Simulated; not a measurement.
# Cd2TeS: what a guessed cell relaxes into

Where does this trial cell of Cd2TeS go when cell and atoms are let free?

Program: an electronic-structure code. Level of theory: DFT PBE, scalar-relativistic, plane waves, PAW. These are calculated values, not measurements.

1 further run of the same task is left out (it didn't finish).

### Step 1. The starting structure

The structure is trigonal, space group R-3m (No. 166). The conventional cell has a = 4.885 Å, b = 4.885 Å, c = 15.941 Å, α = 90.00°, β = 90.00°, γ = 120.00°. Cd (site symmetry 3m) has 1 S at 2.11 Å and 3 Te at 2.87 Å as nearest neighbours. Te (site symmetry -3m) is surrounded by 6 Cd at 2.87 Å. Around S (site symmetry -3m) lie 2 Cd at 2.11 Å.

As a file:

```cif
data_structure
_symmetry_space_group_name_H-M 'P 1'
_symmetry_Int_Tables_number 1
_cell_length_a 6.0155
_cell_length_b 6.0155
_cell_length_c 6.0155
_cell_angle_alpha 47.907
_cell_angle_beta 47.907
_cell_angle_gamma 47.907
_cell_volume 109.79
loop_
_atom_site_label
_atom_site_type_symbol
_atom_site_fract_x
_atom_site_fract_y
_atom_site_fract_z
_atom_site_occupancy
Cd1 Cd 0.13254 0.13254 0.13254 1
Cd2 Cd 0.86746 0.86746 0.86746 1
Te1 Te 0.50000 0.50000 0.50000 1
S1 S 0.00000 0.00000 0.00000 1
```

A structure generator made this guess: random cell by space group and Wyckoff sites (R-3m, No. 166). The dimensions are guesses.

### Step 2. Probe: one point on a coarse mesh

The input, input.yaml:

```yaml
crystal:
  lattice:
    - [2.44225873, 1.41003874, 5.31356307]
    - [-2.44225873, 1.41003874, 5.31356307]
    - [0.0, -2.82007748, 5.31356307]
  atoms:
    - { symbol: Cd, position: [0.13254192, 0.13254192, 0.13254192] }
    - { symbol: Cd, position: [0.86745808, 0.86745808, 0.86745808] }
    - { symbol: Te, position: [0.5, 0.5, 0.5] }
    - { symbol: S, position: [0.0, 0.0, 0.0] }
basis:
  ecutwfc: 420
kpoints:
  mp_grid: { grid: [6, 6, 6] }
hamiltonian:
  xc: pbe
scf:
  occupations: { method: gaussian, width: 0.1 }
  lower_state_search: "off"
output:
  forces: true
  stress: true
  eigenvalues: true
```

Command:

```
dft run input.yaml --threads 1 --pin off --max-ram 2560MiB --backend cpu --events-out ev --progress --plain --runs-dir out
```

Log, cut to the lines that bear on the results:

```text
[...]
SCF converged after 7 iterations
Free energy (F): -24388.586350 eV
[...]
E sigma→0 (E₀):  -24388.581166 eV
Entropy (-TS):   -0.010368 eV (-2.592 meV/atom)
Fermi energy:    8.367130 eV
[...]
--- Forces (eV/Å), atoms counted from 1 ---
  atom   1  Cd     0.00000000    -0.00000000     3.61064080
  atom   2  Cd     0.00000000     0.00000000    -3.61064080
  atom   3  Te     0.00000000     0.00000000    -0.00000000
  atom   4  S     -0.00000000     0.00000000     0.00000000
[...]
--- Stress (GPa, compression-positive) ---
        9.466396       0.000000       0.000000
        0.000000       9.466396       0.000000
        0.000000       0.000000      34.086834
  P = ⅓ Tr σ = 17.6732 GPa (176.732 kbar)
--- Band table (eV; the first three rows and the last of 32) ---
[...]
```

It took 3 s on 1 thread of AMD EPYC 9R45 (Zen 5), shared host; peak memory 0.5 GiB.

Read-out: pressure 17.7 GPa, largest force 3.61 eV/Å, gap on this mesh none (metal). A guess like this is first relaxed loosely on the coarse mesh.

(Part 1 of 3 ends here.)
